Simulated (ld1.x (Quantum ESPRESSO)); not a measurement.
# Pseudopotential generation for nitrogen: RRKJ, PBE

Aim: build the potential from the settings below, then test how well it stands in for the atom: other configurations, scattering, ghost states and the plane-wave cutoff that it needs.

Program: ld1.x (Quantum ESPRESSO) 7.5. Reference atom: PBE, scalar-relativistic, spherical and spin-unpolarised. All values are calculated.

## Step 1: The design

Typed settings, in words:

```json
{
  "element": "nitrogen (N, Z = 7)",
  "type": "norm-conserving RRKJ (Kleinman–Bylander form)",
  "frozen core": "[He]",
  "valence charge": "5",
  "reference configuration": "2s2 2p3",
  "partial waves": "2s (bound): rc 0.80 bohr; 2p (bound): rc 2.15 bohr; 3d channel at -0.05 Ry: rc 2.10 bohr",
  "local potential": "all-electron potential smoothed inside 1.25 bohr (lloc = -1)",
  "core correction": "not asked for"
}
```

An earlier all-electron run gives the scale for the radii.

All-electron outer shells of the reference configuration (PBE, scalar-relativistic, ld1.x):

| shell | level (eV) | outermost node (bohr) | outermost maximum (bohr) |
| --- | --- | --- | --- |
| 1s | -384.72 | – | 0.15 |
| 2s | -18.58 | 0.32 | 1.02 |
| 2p | -7.09 | – | 0.98 |

## Step 2: Generation

N.in reads:

```
 &input
   title='N', zed=7., rel=1, dft='PBE', iswitch=3,
   config='[He] 2s2 2p3 3d-2',
   nld=3, rlderiv=2.35, eminld=-3.0, emaxld=5.0, deld=0.02
 /
 &inputp
   pseudotype=2, tm=.false., rho0=0.02, lloc=-1, rcloc=1.25,
   nlcc=.false.,
   file_pseudopw='N.UPF', file_wfcaegen='ae.wfc', file_wfcncgen='nc.wfc', file_beta='beta', file_chi='chi'
 /
3
2S  1  0   2.00   0.00  0.80  0.80  0.0
2P  2  1   3.00   0.00  2.15  2.15  0.0
3D  3  2  -2.00  -0.05  2.10  2.10  0.0
 &test
   configts(1)='2s2 2p3'
 /
```

Run with:

```console
$ ld1.x < N.in > N.out
```

What the program wrote to N.out (without the banner and most projector matrices):

```text
     Program LD1 v.7.5
     --------------------------- All-electron run ----------------------------

     N
     scalar relativistic calculation

     atomic number is  7.00
     dft =PBE   lsd =0 sic =0 latt =0  beta=0.20 tr2=1.0E-14
     Exchange-correlation= PBE
                           (   1   4   3   4   0   0   0)
     mesh =1085 r(mesh) =  99.89202 a.u. xmin = -7.00 dx = 0.01250
     1 Ry =  13.60569312 eV, c = 137.03599908

     n l     nl                  e(Ry)          e(Ha)          e(eV)
     1 0     1S 1( 2.00)       -28.2764       -14.1382      -384.7204
     2 0     2S 1( 2.00)        -1.3658        -0.6829       -18.5828
     2 1     2P 1( 3.00)        -0.5211        -0.2606        -7.0900

     final scf error:  5.8E-15 reached in  23 iterations

     Etot =    -108.906480 Ry,     -54.453240 Ha,   -1481.748142 eV

     Ekin =     108.686336 Ry,      54.343168 Ha,    1478.752934 eV
     Encl =    -256.222520 Ry,    -128.111260 Ha,   -3486.084983 eV
     Eh   =      51.762930 Ry,      25.881465 Ha,     704.270546 eV
     Exc  =     -13.133226 Ry,      -6.566613 Ha,    -178.686639 eV

     normalization and overlap integrals

     s(1S/1S) =  1.000000  <r> =   0.2297  <r2> =    0.0714  r(max) =   0.1483
     s(2S/2S) =  1.000000  <r> =   1.3197  <r2> =    2.1153  r(max) =   1.0167
     s(2P/2P) =  1.000000  <r> =   1.4841  <r2> =    2.9193  r(max) =   0.9793

     ------------------------ End of All-electron run ------------------------

     --------------------- Generating NC pseudopotential ---------------------

      Generating local potential from pseudized AE potential:
      Matching radius rcloc =   1.2500

      Local pseudo, rcloc= 1.257 Estimated cut-off energy=    15.42 Ry

      Wfc   2S  rcut= 0.802  Estimated cut-off energy=       65.32 Ry
      Using 4 Bessel functions for this wfc, rho(0) = 0.020
      This function has    0 nodes for 0 < r <    0.802

      Wfc   2P  rcut= 2.126  Estimated cut-off energy=       39.55 Ry
      This function has    0 nodes for 0 < r <    2.126

      Wfc   3D  rcut= 2.126  Estimated cut-off energy=       48.78 Ry
      This function has    0 nodes for 0 < r <    2.126

     ------------------- End of pseudopotential generation -------------------

     [... the all-electron block is printed once more ...]


     Computing logarithmic derivative in   2.36401
     Computing logarithmic derivative in   2.36401
     Computing the partial wave expansion
     R is outside the sphere for l=    0 j= 0.00
     R is outside the sphere for l=    1 j= 0.00
     R is outside the sphere for l=    2 j= 0.00

     ---------------------- Testing the pseudopotential ----------------------

     N
     scalar relativistic calculation

     atomic number is  7.00   valence charge is  5.00
     dft =PBE   lsd =0 sic =0 latt =0  beta=0.20 tr2=1.0E-14
     mesh =1085 r(mesh) =  99.89202 xmin = -7.00 dx = 0.01250

     n l     nl             e AE (Ry)        e PS (Ry)    De AE-PS (Ry)
     1 0     2S   1( 2.00)       -1.36581       -1.36582        0.00001
     2 1     2P   1( 3.00)       -0.52111       -0.52111        0.00000

     eps = 2.3E-16  iter =  6

     Etot =    -108.906480 Ry,     -54.453240 Ha,   -1481.748142 eV
     Etotps =   -18.923807 Ry,      -9.461904 Ha,    -257.471517 eV

     Ekin =      11.084949 Ry,       5.542474 Ha,     150.818408 eV
     Encl =     -40.811547 Ry,     -20.405773 Ha,    -555.269382 eV
     Ehrt =      15.908577 Ry,       7.954289 Ha,     216.447218 eV
     Ecxc =      -4.387987 Ry,      -2.193993 Ha,     -59.701598 eV
     Epseu=      -0.717800 Ry,      -0.358900 Ha,      -9.766164 eV

     ---------------------- End of pseudopotential test ----------------------
```

It took 0.71 s on 1 thread of Neoverse-V2, shared host. (Generation and the later configuration tests together.)

Partial waves on a coarse radial grid (AE all-electron, PS pseudo):

```csv
r (bohr),2s AE,2s PS
0.108,-0.3865,0.0458
0.215,-0.2610,0.1278
0.322,0.0092,0.2540
0.430,0.2861,0.4064
0.538,0.5160,0.5594
0.645,0.6856,0.6943
0.752,0.7993,0.7996
0.860,0.8655,0.8655
0.968,0.8930,0.8930
1.075,0.8913,0.8913
1.182,0.8692,0.8692
1.290,0.8325,0.8325
1.398,0.7866,0.7866
1.505,0.7360,0.7360
1.612,0.6830,0.6830
1.720,0.6291,0.6291
1.828,0.5763,0.5763
1.935,0.5259,0.5259
2.042,0.4782,0.4782
2.150,0.4330,0.4330
2.258,0.3911,0.3911
2.365,0.3527,0.3527
2.472,0.3175,0.3175
2.580,0.2851,0.2851
2.688,0.2556,0.2556
2.795,0.2291,0.2291
```

## Step 3: Configuration tests

N.test.in reads:

```
 &input
   title='N', zed=7., rel=1, dft='PBE', iswitch=2,
   config='[He] 2s2 2p3 3d-2'
 /
 &test
   file_pseudo='N.UPF', nconf=8,
   configts(1)='2s2 2p3',
   configts(2)='2s2 2p2',
   configts(3)='2s2 2p1',
   configts(4)='2s2 2p0',
   configts(5)='2s2 2p2.5',
   configts(6)='2s2 2p3.3',
   configts(7)='2s1 2p3',
   configts(8)='2s1 2p4'
 /
```

Run with:

```console
$ ld1.x < N.test.in > N.test.out
```

N.test.out, the pseudopotential blocks, each with the warnings that came before it:

```text
     ---------------------- Testing the pseudopotential ----------------------

     N
     scalar relativistic calculation

     atomic number is  7.00   valence charge is  5.00
     dft =PBE   lsd =0 sic =0 latt =0  beta=0.20 tr2=1.0E-14
     mesh =1085 r(mesh) =  99.89202 xmin = -7.00 dx = 0.01250

     n l     nl             e AE (Ry)        e PS (Ry)    De AE-PS (Ry)
     1 0     2S   1( 2.00)       -1.36581       -1.36582        0.00001
     2 1     2P   1( 3.00)       -0.52111       -0.52111        0.00000

     eps = 3.3E-15  iter = 25

     Etot =    -108.906480 Ry,     -54.453240 Ha,   -1481.748142 eV
     Etotps =   -18.923807 Ry,      -9.461904 Ha,    -257.471516 eV

     Ekin =      11.084949 Ry,       5.542474 Ha,     150.818409 eV
     Encl =     -40.811547 Ry,     -20.405773 Ha,    -555.269381 eV
     Ehrt =      15.908577 Ry,       7.954289 Ha,     216.447217 eV
     Ecxc =      -4.387986 Ry,      -2.193993 Ha,     -59.701598 eV
     Epseu=      -0.717800 Ry,      -0.358900 Ha,      -9.766164 eV

     ---------------------- End of pseudopotential test ----------------------

     ---------------------- Testing the pseudopotential ----------------------

     N
     scalar relativistic calculation

     atomic number is  7.00   valence charge is  5.00
     dft =PBE   lsd =0 sic =0 latt =0  beta=0.20 tr2=1.0E-14
     mesh =1085 r(mesh) =  99.89202 xmin = -7.00 dx = 0.01250

     n l     nl             e AE (Ry)        e PS (Ry)    De AE-PS (Ry)
     1 0     2S   1( 2.00)       -2.38592       -2.38427       -0.00166
     2 1     2P   1( 2.00)       -1.52057       -1.50446       -0.01611  !

     eps = 9.0E-15  iter = 21

     Etot =    -107.907526 Ry,     -53.953763 Ha,   -1468.156687 eV
     Etotps =   -17.930220 Ry,      -8.965110 Ha,    -243.953073 eV
     dEtot_ae =       0.998954 Ry
     dEtot_ps =       0.993587 Ry,   Delta E=       0.005366 Ry

     Ekin =       9.571241 Ry,       4.785621 Ha,     130.223369 eV
     Encl =     -34.878304 Ry,     -17.439152 Ha,    -474.543496 eV
     Ehrt =      11.199165 Ry,       5.599582 Ha,     152.372402 eV
     Ecxc =      -3.607135 Ry,      -1.803567 Ha,     -49.077566 eV
     Epseu=      -0.215188 Ry,      -0.107594 Ha,      -2.927782 eV

     ---------------------- End of pseudopotential test ----------------------

     ---------------------- Testing the pseudopotential ----------------------

     N
     scalar relativistic calculation

     atomic number is  7.00   valence charge is  5.00
     dft =PBE   lsd =0 sic =0 latt =0  beta=0.20 tr2=1.0E-14
     mesh =1085 r(mesh) =  99.89202 xmin = -7.00 dx = 0.01250

     n l     nl             e AE (Ry)        e PS (Ry)    De AE-PS (Ry)
     1 0     2S   1( 2.00)       -3.61318       -3.58388       -0.02930  !
     2 1     2P   1( 1.00)       -2.75706       -2.67706       -0.08000  !

     eps = 3.5E-16  iter = 19

     Etot =    -105.786813 Ry,     -52.893407 Ha,   -1439.302915 eV
     Etotps =   -15.852212 Ry,      -7.926106 Ha,    -215.680335 eV
     dEtot_ae =       3.119667 Ry
     dEtot_ps =       3.071595 Ry,   Delta E=       0.048071 Ry

     Ekin =       7.038657 Ry,       3.519328 Ha,      95.765802 eV
     Encl =     -27.584671 Ry,     -13.792335 Ha,    -375.308562 eV
     Ehrt =       6.777280 Ry,       3.388640 Ha,      92.209595 eV
     Ecxc =      -2.672878 Ry,      -1.336439 Ha,     -36.366356 eV
     Epseu=       0.589399 Ry,       0.294700 Ha,       8.019186 eV

     ---------------------- End of pseudopotential test ----------------------

     Warning: n=2, l=1 expected 0 nodes, found 1
     ---------------------- Testing the pseudopotential ----------------------

     N
     scalar relativistic calculation

     atomic number is  7.00   valence charge is  5.00
     dft =PBE   lsd =0 sic =0 latt =0  beta=0.20 tr2=1.0E-14
     mesh =1085 r(mesh) =  99.89202 xmin = -7.00 dx = 0.01250

     n l     nl             e AE (Ry)        e PS (Ry)    De AE-PS (Ry)
     1 0     2S   1( 2.00)       -5.00709       -4.90269       -0.10440  !
     2 1     2P   1( 0.00)       -4.19522       -3.97288       -0.22234  !

     eps = 2.6E-15  iter = 12

     Etot =    -102.326325 Ry,     -51.163163 Ha,   -1392.220578 eV
     Etotps =   -12.534999 Ry,      -6.267499 Ha,    -170.547346 eV
     dEtot_ae =       6.580155 Ry
     dEtot_ps =       6.388809 Ry,   Delta E=       0.191346 Ry

     Ekin =       3.586688 Ry,       1.793344 Ha,      48.799379 eV
     Encl =     -19.297521 Ry,      -9.648761 Ha,    -262.556152 eV
     Ehrt =       3.209629 Ry,       1.604814 Ha,      43.669223 eV
     Ecxc =      -1.684997 Ry,      -0.842498 Ha,     -22.925546 eV
     Epseu=       1.651202 Ry,       0.825601 Ha,      22.465751 eV

     ---------------------- End of pseudopotential test ----------------------

     ---------------------- Testing the pseudopotential ----------------------

     N
     scalar relativistic calculation

     atomic number is  7.00   valence charge is  5.00
     dft =PBE   lsd =0 sic =0 latt =0  beta=0.20 tr2=1.0E-14
     mesh =1085 r(mesh) =  99.89202 xmin = -7.00 dx = 0.01250

     n l     nl             e AE (Ry)        e PS (Ry)    De AE-PS (Ry)
     1 0     2S   1( 2.00)       -1.84634       -1.84741        0.00106
     2 1     2P   1( 2.50)       -0.98810       -0.98402       -0.00408

     eps = 4.8E-15  iter = 25

     Etot =    -108.532115 Ry,     -54.266058 Ha,   -1476.654655 eV
     Etotps =   -18.550199 Ry,      -9.275100 Ha,    -252.388321 eV
     dEtot_ae =       0.374364 Ry
     dEtot_ps =       0.373608 Ry,   Delta E=       0.000756 Ry

     Ekin =      10.460895 Ry,       5.230448 Ha,     142.327729 eV
     Encl =     -38.046344 Ry,     -19.023172 Ha,    -517.646886 eV
     Ehrt =      13.566005 Ry,       6.783002 Ha,     184.574896 eV
     Ecxc =      -4.023971 Ry,      -2.011985 Ha,     -54.748912 eV
     Epseu=      -0.506784 Ry,      -0.253392 Ha,      -6.895148 eV

     ---------------------- End of pseudopotential test ----------------------

     ---------------------- Testing the pseudopotential ----------------------

     N
     scalar relativistic calculation

     atomic number is  7.00   valence charge is  5.00
     dft =PBE   lsd =0 sic =0 latt =0  beta=0.20 tr2=1.0E-14
     mesh =1085 r(mesh) =  99.89202 xmin = -7.00 dx = 0.01250

     n l     nl             e AE (Ry)        e PS (Ry)    De AE-PS (Ry)
     1 0     2S   1( 2.00)       -1.11160       -1.11029       -0.00131
     2 1     2P   1( 3.30)       -0.27726       -0.27753        0.00027

     eps = 6.7E-15  iter = 23

     Etot =    -109.025475 Ry,     -54.512738 Ha,   -1483.367158 eV
     Etotps =   -19.042876 Ry,      -9.521438 Ha,    -259.091528 eV
     dEtot_ae =      -0.118996 Ry
     dEtot_ps =      -0.119069 Ry,   Delta E=       0.000073 Ry

     Ekin =      11.328625 Ry,       5.664313 Ha,     154.133800 eV
     Encl =     -42.236629 Ry,     -21.118315 Ha,    -574.658616 eV
     Ehrt =      17.241717 Ry,       8.620859 Ha,     234.585513 eV
     Ecxc =      -4.572792 Ry,      -2.286396 Ha,     -62.216003 eV
     Epseu=      -0.803797 Ry,      -0.401899 Ha,     -10.936221 eV

     ---------------------- End of pseudopotential test ----------------------

     ---------------------- Testing the pseudopotential ----------------------

     N
     scalar relativistic calculation

     atomic number is  7.00   valence charge is  5.00
     dft =PBE   lsd =0 sic =0 latt =0  beta=0.20 tr2=1.0E-14
     mesh =1085 r(mesh) =  99.89202 xmin = -7.00 dx = 0.01250

     n l     nl             e AE (Ry)        e PS (Ry)    De AE-PS (Ry)
     1 0     2S   1( 1.00)       -2.39419       -2.41598        0.02179  !
     2 1     2P   1( 3.00)       -1.52782       -1.53424        0.00641  !

     eps = 6.9E-15  iter = 25

     Etot =    -107.041641 Ry,     -53.520820 Ha,   -1456.375713 eV
     Etotps =   -17.049430 Ry,      -8.524715 Ha,    -231.969315 eV
     dEtot_ae =       1.864839 Ry
     dEtot_ps =       1.874377 Ry,   Delta E=      -0.009538 Ry

     Ekin =      11.590634 Ry,       5.795317 Ha,     157.698604 eV
     Encl =     -34.527869 Ry,     -17.263935 Ha,    -469.775594 eV
     Ehrt =      11.065477 Ry,       5.532739 Ha,     150.553491 eV
     Ecxc =      -3.571423 Ry,      -1.785712 Ha,     -48.591690 eV
     Epseu=      -1.606249 Ry,      -0.803124 Ha,     -21.854126 eV

     ---------------------- End of pseudopotential test ----------------------

     ---------------------- Testing the pseudopotential ----------------------

     N
     scalar relativistic calculation

     atomic number is  7.00   valence charge is  5.00
     dft =PBE   lsd =0 sic =0 latt =0  beta=0.20 tr2=1.0E-14
     mesh =1085 r(mesh) =  99.89202 xmin = -7.00 dx = 0.01250

     n l     nl             e AE (Ry)        e PS (Ry)    De AE-PS (Ry)
     1 0     2S   1( 1.00)       -1.39869       -1.40765        0.00896  !
     2 1     2P   1( 4.00)       -0.55190       -0.55848        0.00658  !

     eps = 4.4E-15  iter = 25

     Etot =    -108.060693 Ry,     -54.030347 Ha,   -1470.240630 eV
     Etotps =   -18.076809 Ry,      -9.038405 Ha,    -245.947516 eV
     dEtot_ae =       0.845786 Ry
     dEtot_ps =       0.846998 Ry,   Delta E=      -0.001212 Ry

     Ekin =      12.893473 Ry,       6.446737 Ha,     175.424640 eV
     Encl =     -40.382728 Ry,     -20.191364 Ha,    -549.435000 eV
     Ehrt =      15.699040 Ry,       7.849520 Ha,     213.596314 eV
     Ecxc =      -4.337326 Ry,      -2.168663 Ha,     -59.012329 eV
     Epseu=      -1.949268 Ry,      -0.974634 Ha,     -26.521140 eV

     ---------------------- End of pseudopotential test ----------------------
```

Excitation and ionisation energies from 2s2 2p3, with the error of the potential. A star marks tests that logged a warning.

```csv
valence configuration,charge,ΔE all-electron (eV),error AE − PS (meV)
2s2 2p2,+1,13.591,+73
2s2 2p1,+2,42.445,+654
2s2 2p0 *,+3,89.528,+2603
2s2 2p2.5,+0.5,5.093,+10
2s2 2p3.3,-0.3,-1.619,+1.0
2s1 2p3,+1,25.372,-130
2s1 2p4,0,11.508,-16
```

## Step 4: Does it scatter like the atom?

Taken from the files of the generation run. The phase is arctan(r·u′/u) with u = r·R, unwrapped, with energies in Ry. A pole is an energy at which the radial function vanishes at the test radius. The pseudo phase is shifted by a multiple of π to meet the all-electron one at the reference energy. Levels narrower than the energy grid can be missing from the poles. The last column is the largest difference on the grid between −1 and +1 Ry.

| channel | radius (bohr) | reference (Ry) | poles AE | poles PS | window around the reference with phases within 0.05 rad (Ry) | largest difference near zero (rad) |
| --- | --- | --- | --- | --- | --- | --- |
| s | 2.36 | -1.37 | -1.04 | -1.04 | the whole range | 0.002 |
| p | 2.36 | -0.52 | -0.12 | -0.12 | below 1.3 | 0.022 |
| d | 2.36 | -0.05 | 3.86 | 3.94 | the whole range | 0.001 |

Phases (rad) along the scan:

| E (Ry) | p AE | p PS | s AE | s PS |
| --- | --- | --- | --- | --- |
| -3.00 | 1.313 | 1.314 | 1.274 | 1.274 |
| -2.52 | 1.284 | 1.285 | 1.213 | 1.213 |
| -2.04 | 1.240 | 1.242 | 1.063 | 1.063 |
| -1.56 | 1.161 | 1.163 | -0.147 | -0.148 |
| -1.08 | 0.944 | 0.948 | -1.548 | -1.548 |
| -0.60 | -0.622 | -0.621 | -1.728 | -1.728 |
| -0.12 | -1.574 | -1.570 | -1.825 | -1.825 |
| 0.36 | -1.762 | -1.752 | -1.921 | -1.922 |
| 0.84 | -1.892 | -1.871 | -2.059 | -2.060 |
| 1.32 | -2.064 | -2.011 | -2.316 | -2.321 |
| 1.80 | -2.411 | -2.251 | -2.904 | -2.917 |
| 2.28 | -3.234 | -2.780 | -3.759 | -3.772 |
| 2.76 | -4.032 | -3.642 | -4.218 | -4.226 |
| 3.24 | -4.356 | -4.158 | -4.420 | -4.425 |
| 3.72 | -4.504 | -4.383 | -4.529 | -4.533 |
| 4.20 | -4.590 | -4.500 | -4.597 | -4.601 |
| 4.68 | -4.647 | -4.572 | -4.646 | -4.649 |

## Step 5: Plane-wave convergence, by spherical Bessel functions

A separate test, outside the generator: the pseudo-atom's Hamiltonian at the reference potential is diagonalised in spherical Bessel functions j_l(qr) that vanish at 20 bohr, with q² up to the cutoff.

All-electron valence levels (Ry): 2s -1.3658, 2p -0.5211. The lowest levels of each channel (Ry) by cutoff; the last column sums, over occupied levels, occupation times the distance from the level at 400 Ry. A positive value at high cutoff is not a bound level.

```
cutoff (Ry)     s #1     p #1    d #1    f #1  Σ f·Δε (mRy)
          8  -1.1595  -0.1806  0.0768  0.1195        1434.3
         15  -1.1826  -0.4386  0.0768  0.1195         614.1
         30  -1.2874  -0.5209  0.0768  0.1195         157.4
         45  -1.3395  -0.5211  0.0768  0.1195          52.8
         70  -1.3607  -0.5211  0.0768  0.1195          10.2
         80  -1.3623  -0.5211  0.0768  0.1195           7.2
        100  -1.3639  -0.5211  0.0768  0.1195           3.9
        160  -1.3653  -0.5211  0.0768  0.1195           1.1
        180  -1.3656  -0.5211  0.0768  0.1195           0.6
        230  -1.3658  -0.5211  0.0768  0.1195           0.1
        400  -1.3659  -0.5211  0.0768  0.1195           0.0
```

The sum stays within 10 mRy from 80 Ry and within 1 mRy from 180 Ry. The sum leaves out empty levels, which can need more. Ghost test: no level below the all-electron spectrum of its channel (s, p, d, f tested).

## Step 6: What came out

```
                                                quantity                                                value
               cutoffs for 10 and 1 mRy, occupied levels                                     80 Ry and 180 Ry
                                            bound ghosts                                           none found
                            largest test error (AE − PS)  +2603 meV, for 2s2 2p0 (this test logged a warning)
largest phase difference near zero energy, channels read                                            0.022 rad
```

What this shows: The worst unpolarised test, 2s2 2p0, is off by 2603 meV on 89.5 eV; by total energies transferability rates as poor. That test lies far up in energy; among those under 40 eV, nearer to bonding, the largest error is 130 meV. The potential is hard: the looser tolerance needs 80 Ry. The slowest occupied level is 2s: taken alone it needs 140 Ry to come within 1 mRy, against 30 Ry for 2p. The Bessel-basis test finds no level below the valence levels. Near zero energy the phases of the channels with partial waves agree within 0.022 rad. These are tests on the free atom; a crystal test is still owed.
